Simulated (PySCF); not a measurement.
# C4H6SSi: NMR shifts, electronic excitations and K edges in gas and solvents

Aim: compute the NMR shifts, electronic excitations and K edges of C4H6SSi (`[SiH3]c1cccs1`), and see what a dielectric continuum does where one was used.

Computed with PySCF 2.14.0, with density-fitted response routines of our own, on a single molecule, in the gas phase or a continuum. Atoms are numbered from 0 throughout.

### 1 Starting geometry

12 atoms, charge 0, multiplicity 1; geometry from: GFN2-xTB.

Bonds of the start (Å): Si0–C1 1.87, C1–C2 1.36, C2–C3 1.41, C3–C4 1.36, C4–S5 1.72, S5–C1 1.74, Si0–H6 1.46, Si0–H7 1.46, Si0–H8 1.46, C2–H9 1.08, C3–H10 1.08, C4–H11 1.07.

### 2 Optimising the geometry at PBE0-D3(BJ)/def2-SVP

What the job is given:

```
{"job": {"xc": "PBE0", "basis": "def2-SVP", "d3": "d3bj", "grid": 1, "kind": "geom"}, "charge": 0, "multiplicity": 1}
Si     2.228196    -0.006321    -0.254954
C      0.357148    -0.054668    -0.159630
C     -0.467893     0.361673     0.844168
C     -1.839706     0.172081     0.574530
C     -2.052270    -0.390594    -0.642258
S     -0.580587    -0.696588    -1.473087
H      2.628183     0.809859    -1.403252
H      2.733490    -1.371811    -0.411682
H      2.704273     0.584724     0.995762
H     -0.097547     0.794482     1.756946
H     -2.628198     0.443323     1.253950
H     -2.983890    -0.646846    -1.106520
```

Output:

```text
step   0  E = -842.93730421  max force = 0.017516
step   1  E = -842.93974717  max force = 0.001308
step   2  E = -842.93977449  max force = 0.001220
step   3  E = -842.93977897  max force = 0.001275
step   4  E = -842.93978098  max force = 0.000802
step   5  E = -842.93978452  max force = 0.000400
optimisation converged
```

Wall time 85 s (1 thread, shared host).

Along the way:

```
step  energy from step 0 (eV)  largest force component (eV/Å)
   0                   0.0000                          0.9007
   1                  -0.0665                          0.0673
   2                  -0.0672                          0.0627
   3                  -0.0673                          0.0656
   4                  -0.0674                          0.0412
   5                  -0.0675                          0.0206
```

Distances of close pairs at the start and the end, largest changes first:

```csv
bond,before (Å),after (Å),change (Å)
Si0–H7,1.464,1.495,+0.030
Si0–H6,1.464,1.495,+0.030
Si0–H8,1.463,1.493,+0.030
C4–H11,1.072,1.090,+0.018
C1–C2,1.364,1.381,+0.016
C2–H9,1.076,1.092,+0.016
C3–H10,1.076,1.091,+0.015
C3–C4,1.357,1.371,+0.014
```

The end geometry stands in the next job.

| at the end point | value |
| --- | --- |
| point group (found at 0.08 Å tolerance) | Cs |
| rotational constants (GHz, main isotopes) | 5.135, 1.747, 1.324 |
| dipole moment (D) | 0.99 |

### 3 Shielding tensors: PBE0/pcSseg-1 in acetone

What the job is given:

```
{"job": {"kind": "nmr", "xc": "PBE0", "basis": "pcSseg-1", "solvent": "acetone", "pop": true}, "charge": 0, "multiplicity": 1}
Si     2.264407     0.048211    -0.166526
C      0.400491    -0.021312    -0.107240
C     -0.415356     0.405464     0.921888
C     -1.799992     0.215301     0.665294
C     -2.026355    -0.356545    -0.560206
S     -0.560368    -0.658753    -1.393351
H      2.741081     0.881317    -1.312197
H      2.854204    -1.316959    -0.315692
H      2.730169     0.653350     1.116336
H     -0.024737     0.845847     1.841647
H     -2.597148     0.489467     1.357967
H     -2.982557    -0.614350    -1.015214
```

With the program's defaults for keys left out, this is: GIAO PBE0/pcSseg-1 NMR shielding, non-relativistic, IEF-PCM acetone.

Output:

```text
coarse grid: 11312 points
cycle   1  E = -843.1479427777  dE =  8.011e-01  |g| = 2.936e-01  |ddm| = 3.411e+00
cycle   2  E = -843.1358491404  dE =  1.209e-02  |g| = 3.600e-01  |ddm| = 6.470e-01
cycle   3  E = -843.1707392901  dE = -3.489e-02  |g| = 4.961e-02  |ddm| = 3.931e-01
cycle   4  E = -843.1713065772  dE = -5.673e-04  |g| = 2.232e-02  |ddm| = 7.033e-02
cycle   5  E = -843.1714253517  dE = -1.188e-04  |g| = 6.761e-03  |ddm| = 2.371e-02
cycle   6  E = -843.1714361639  dE = -1.081e-05  |g| = 1.961e-03  |ddm| = 7.668e-03
cycle   7  E = -843.1714369969  dE = -8.330e-07  |g| = 6.803e-04  |ddm| = 2.191e-03
final grid: 100736 points
cycle   8  E = -843.2095816400  dE = -1.205e-05  |g| = 7.719e-03  |ddm| = 2.627e-02
cycle   9  E = -843.2095661602  dE =  1.548e-05  |g| = 1.081e-02  |ddm| = 1.796e-02
cycle  10  E = -843.2095971628  dE = -3.100e-05  |g| = 6.156e-04  |ddm| = 1.093e-02
cycle  11  E = -843.2095972404  dE = -7.755e-08  |g| = 2.802e-04  |ddm| = 7.316e-04
cycle  12  E = -843.2095972611  dE = -2.070e-08  |g| = 4.723e-05  |ddm| = 2.633e-04
cycle  13  E = -843.2095972614  dE = -3.595e-10  |g| = 2.900e-05  |ddm| = 6.819e-05
converged SCF energy = -843.2095972614

GIAO shielding tensors (ppm)
atom      isotropic    diamagn.    paramagn.     s11        s22        s33       span
  0 Si     425.519     879.216    -453.696    396.587    415.006    464.965     68.378
  1 C       50.877     262.852    -211.975    -30.488     28.359    154.759    185.246
  2 C       38.879     251.205    -212.326    -50.592     28.684    138.545    189.137
  3 C       51.045     253.909    -202.864    -31.771     35.468    149.438    181.209
  4 C       40.512     261.621    -221.109    -53.406     33.855    141.088    194.494
  5 S      244.721    1057.167    -812.447     95.333    253.465    385.365    290.032
  6 H       26.641      27.600      -0.959     22.980     25.047     31.896      8.916
  7 H       26.642      27.606      -0.964     22.973     25.060     31.894      8.921
  8 H       26.605      28.093      -1.488     22.667     25.722     31.427      8.760
  9 H       23.567      31.343      -7.776     20.156     23.379     27.166      7.010
 10 H       23.795      29.835      -6.040     20.646     24.092     26.646      6.000
 11 H       23.344      29.919      -6.575     20.482     23.272     26.278      5.797
```

Wall time 40 s (1 thread, shared host).

The references, computed at this level on geometries of the same kind, shield at (ppm): 1H TMS 31.24, 13C TMS 185.4, 29Si TMS 351.8, 33S CS2 495. Their shielding less the atom's gives the shift. The references are single molecules in the same continuum. Atoms listed in one row are averaged.

```
     atoms                                          environment  σ (ppm)  δ (ppm)
        C2                                          aromatic CH     38.9    146.6
        C4                  aromatic CH next to the ring sulfur     40.5    144.9
        C1  substituted aromatic carbon next to the ring sulfur     50.9    134.6
        C3                                          aromatic CH     51.0    134.4
       H11   hydrogen on an aromatic CH next to the ring sulfur    23.34     7.90
        H9                           hydrogen on an aromatic CH    23.57     7.67
       H10                           hydrogen on an aromatic CH    23.79     7.45
H6, H7, H8                    hydrogen on a silicon bonded to C    26.63     4.61
       Si0                             silicon bonded to C, 3 H    425.5    -73.7
        S5                                 aromatic ring sulfur      245      251
```

The run also stored atomic charges by several schemes (e):

```
atoms  Mulliken    IAO  Hirshfeld  ESP fit
  Si0      0.60   0.60       0.30     0.34
   C1     -0.58  -0.46      -0.14    -0.21
   C2     -0.06  -0.17      -0.07    -0.06
   C3     -0.08  -0.19      -0.08    -0.28
   C4     -0.29  -0.32      -0.08    -0.22
   S5      0.26   0.35       0.10     0.05
```

Mayer bond orders: Si0–C1 0.85, C1–C2 1.56, C2–C3 1.28, C3–C4 1.56, C4–S5 1.18, S5–C1 1.15.

Ring of atoms C1, C2, C3, C4, S5: NICS(0) -12.5, NICS(1) -11.9, NICS(1)zz -28.7 ppm (means of both faces).

### 4 Shielding tensors: PBE0/pcSseg-1 in tetrahydrofuran

Settings changed since step 3:

```diff
@@ -1,2 +1,2 @@
-{"job": {"kind": "nmr", "xc": "PBE0", "basis": "pcSseg-1", "solvent": "acetone", "pop": true}, "charge": 0, "multiplicity": 1}
+{"job": {"kind": "nmr", "xc": "PBE0", "basis": "pcSseg-1", "solvent": "tetrahydrofuran", "pop": false}, "charge": 0, "multiplicity": 1}
 Si     2.264407     0.048211    -0.166526
```

With the program's defaults for keys left out, this is: GIAO PBE0/pcSseg-1 NMR shielding, non-relativistic, IEF-PCM tetrahydrofuran.

Output:

```text
coarse grid: 11312 points
cycle   1  E = -843.1471715308  dE =  8.018e-01  |g| = 2.951e-01  |ddm| = 3.411e+00
cycle   2  E = -843.1339134987  dE =  1.326e-02  |g| = 3.664e-01  |ddm| = 6.589e-01
cycle   3  E = -843.1701052422  dE = -3.619e-02  |g| = 5.179e-02  |ddm| = 4.073e-01
cycle   4  E = -843.1707317723  dE = -6.265e-04  |g| = 2.319e-02  |ddm| = 7.463e-02
cycle   5  E = -843.1708610791  dE = -1.293e-04  |g| = 6.903e-03  |ddm| = 2.480e-02
cycle   6  E = -843.1708723066  dE = -1.123e-05  |g| = 2.079e-03  |ddm| = 8.009e-03
cycle   7  E = -843.1708732469  dE = -9.403e-07  |g| = 7.126e-04  |ddm| = 2.329e-03
final grid: 100736 points
cycle   8  E = -843.2090223333  dE = -1.190e-05  |g| = 7.763e-03  |ddm| = 2.621e-02
cycle   9  E = -843.2090058287  dE =  1.650e-05  |g| = 1.099e-02  |ddm| = 1.829e-02
cycle  10  E = -843.2090379886  dE = -3.216e-05  |g| = 6.746e-04  |ddm| = 1.131e-02
cycle  11  E = -843.2090380868  dE = -9.818e-08  |g| = 2.879e-04  |ddm| = 8.015e-04
cycle  12  E = -843.2090381085  dE = -2.175e-08  |g| = 4.847e-05  |ddm| = 2.724e-04
cycle  13  E = -843.2090381089  dE = -3.647e-10  |g| = 3.095e-05  |ddm| = 7.279e-05
converged SCF energy = -843.2090381089

GIAO shielding tensors (ppm)
atom      isotropic    diamagn.    paramagn.     s11        s22        s33       span
  0 Si     425.491     879.222    -453.731    396.558    414.889    465.025     68.467
  1 C       50.804     262.836    -212.032    -30.595     28.232    154.775    185.370
  2 C       39.102     251.239    -212.137    -50.410     29.308    138.408    188.818
  3 C       51.219     253.918    -202.699    -31.572     35.884    149.345    180.917
  4 C       40.749     261.650    -220.901    -53.297     34.489    141.055    194.352
  5 S      244.111    1057.185    -813.074     94.273    252.344    385.716    291.442
  6 H       26.636      27.597      -0.961     22.975     25.041     31.892      8.917
  7 H       26.637      27.603      -0.966     22.968     25.054     31.890      8.922
  8 H       26.617      28.108      -1.491     22.681     25.734     31.436      8.754
  9 H       23.606      31.385      -7.779     20.208     23.416     27.195      6.987
 10 H       23.836      29.858      -6.022     20.698     24.130     26.680      5.982
 11 H       23.394      29.962      -6.568     20.553     23.313     26.314      5.761
```

Wall time 34 s (1 thread, shared host).

This run: δ C2 146.2, C4 144.5, C1 134.5, C3 134.1, H11 7.85, H9 7.64 ppm.

### 5 TDDFT and polarisability: PBE0/def2-SVPD

Settings changed since step 4:

```diff
@@ -1,2 +1,2 @@
-{"job": {"kind": "nmr", "xc": "PBE0", "basis": "pcSseg-1", "solvent": "tetrahydrofuran", "pop": false}, "charge": 0, "multiplicity": 1}
+{"job": {"kind": "uv", "xc": "PBE0", "basis": "def2-SVPD", "dynamic": true, "nstates": 6, "ntriplets": 0}, "charge": 0, "multiplicity": 1}
 Si     2.264407     0.048211    -0.166526
```

Method: TDDFT PBE0/def2-SVPD, vertical, gas phase, core orbitals frozen in the response.

Output:

```text
coarse grid: 11312 points
cycle   1  E = -842.8205513890  dE =  7.608e-01  |g| = 2.955e-01  |ddm| = 5.926e+00
cycle   2  E = -842.7955079784  dE =  2.504e-02  |g| = 4.150e-01  |ddm| = 1.583e+00
cycle   3  E = -842.8439621493  dE = -4.845e-02  |g| = 6.762e-02  |ddm| = 1.124e+00
cycle   4  E = -842.8451668175  dE = -1.205e-03  |g| = 3.165e-02  |ddm| = 2.225e-01
cycle   5  E = -842.8454386881  dE = -2.719e-04  |g| = 7.656e-03  |ddm| = 8.861e-02
cycle   6  E = -842.8454535258  dE = -1.484e-05  |g| = 2.918e-03  |ddm| = 2.261e-02
cycle   7  E = -842.8454556700  dE = -2.144e-06  |g| = 9.382e-04  |ddm| = 8.697e-03
final grid: 100736 points
cycle   8  E = -842.9407052340  dE = -9.747e-06  |g| = 8.218e-03  |ddm| = 1.096e-01
cycle   9  E = -842.9406751563  dE =  3.008e-05  |g| = 1.296e-02  |ddm| = 3.914e-02
cycle  10  E = -842.9407234540  dE = -4.830e-05  |g| = 1.319e-03  |ddm| = 3.043e-02
cycle  11  E = -842.9407239425  dE = -4.885e-07  |g| = 3.084e-04  |ddm| = 3.230e-03
cycle  12  E = -842.9407239680  dE = -2.554e-08  |g| = 6.591e-05  |ddm| = 9.788e-04
cycle  13  E = -842.9407239687  dE = -6.594e-10  |g| = 4.813e-05  |ddm| = 3.062e-04
cycle  14  E = -842.9407239693  dE = -6.244e-10  |g| = 7.487e-06  |ddm| = 1.048e-04
converged SCF energy = -842.9407239693

Static polarisability (au): isotropic 91.438, principal 63.942 94.804 115.569

Singlet excitations
state   eV       nm        f      main configurations
  1   5.4917    225.8   0.16626   H->L 0.86, H-1->L 0.09
  2   5.6778    218.4   0.09485   H-1->L 0.78, H->L 0.10, H->L+5 0.10
  3   6.1063    203.0   0.00136   H->L+1 0.92
  4   6.3473    195.3   0.00002   H-1->L+1 0.83, H-1->L+2 0.10
  5   6.5094    190.5   0.00204   H->L+2 0.84
  6   6.6503    186.4   0.00005   H->L+3 0.86
```

Wall time 55 s (1 thread, shared host).

The orbitals next to the gap, with their largest atomic shares:

```
orbital     eV                       atoms
 HOMO−3  -9.75  Si0 37 %, H7 22 %, H6 22 %
 HOMO−2  -9.66  Si0 27 %, H8 26 %, S5 20 %
 HOMO−1  -7.43   S5 43 %, C2 20 %, C3 18 %
   HOMO  -7.05   C1 28 %, C4 26 %, C3 15 %
   LUMO  -0.91   C4 20 %, S5 20 %, C1 20 %
 LUMO+1   0.33   S5 42 %, Si0 22 %, C1 6 %
 LUMO+2   0.59   S5 36 %, Si0 19 %, C2 7 %
```

With each of the 6 states as a Gaussian band of 0.4 eV half-width at 1/e, the curve within the window shown has maxima at 223 nm (ε 10,000) L/(mol cm). Beyond the last state computed it falls off for lack of states. The curve at chosen wavelengths:

nm, ε (L/mol/cm) and a bar:
```
      178         27 
      181         47 
      184         74 
      187        108 
      190        164 
      193        278 #
      196        516 #
      199        968 ###
      202       1727 #####
      205       2844 ########
      208       4293 #############
      211       5942 ##################
      214       7573 #######################
      217       8934 ###########################
      220       9806 #############################
      223      10067 ##############################
      226       9709 #############################
      229       8838 ##########################
      232       7623 #######################
      235       6254 ###################
      238       4897 ###############
      241       3672 ###########
      244       2645 ########
      247       1836 #####
      250       1230 ####
      253        799 ##
```

Further results of this job:

```
           property  computed
  dipole moment (D)      1.04
polarisability (Å³)     13.55
 HOMO–LUMO gap (eV)      6.14
      −ε(HOMO) (eV)      7.05
C6 with itself (au)      2929
```

(Part 1 of 2 ends here.)
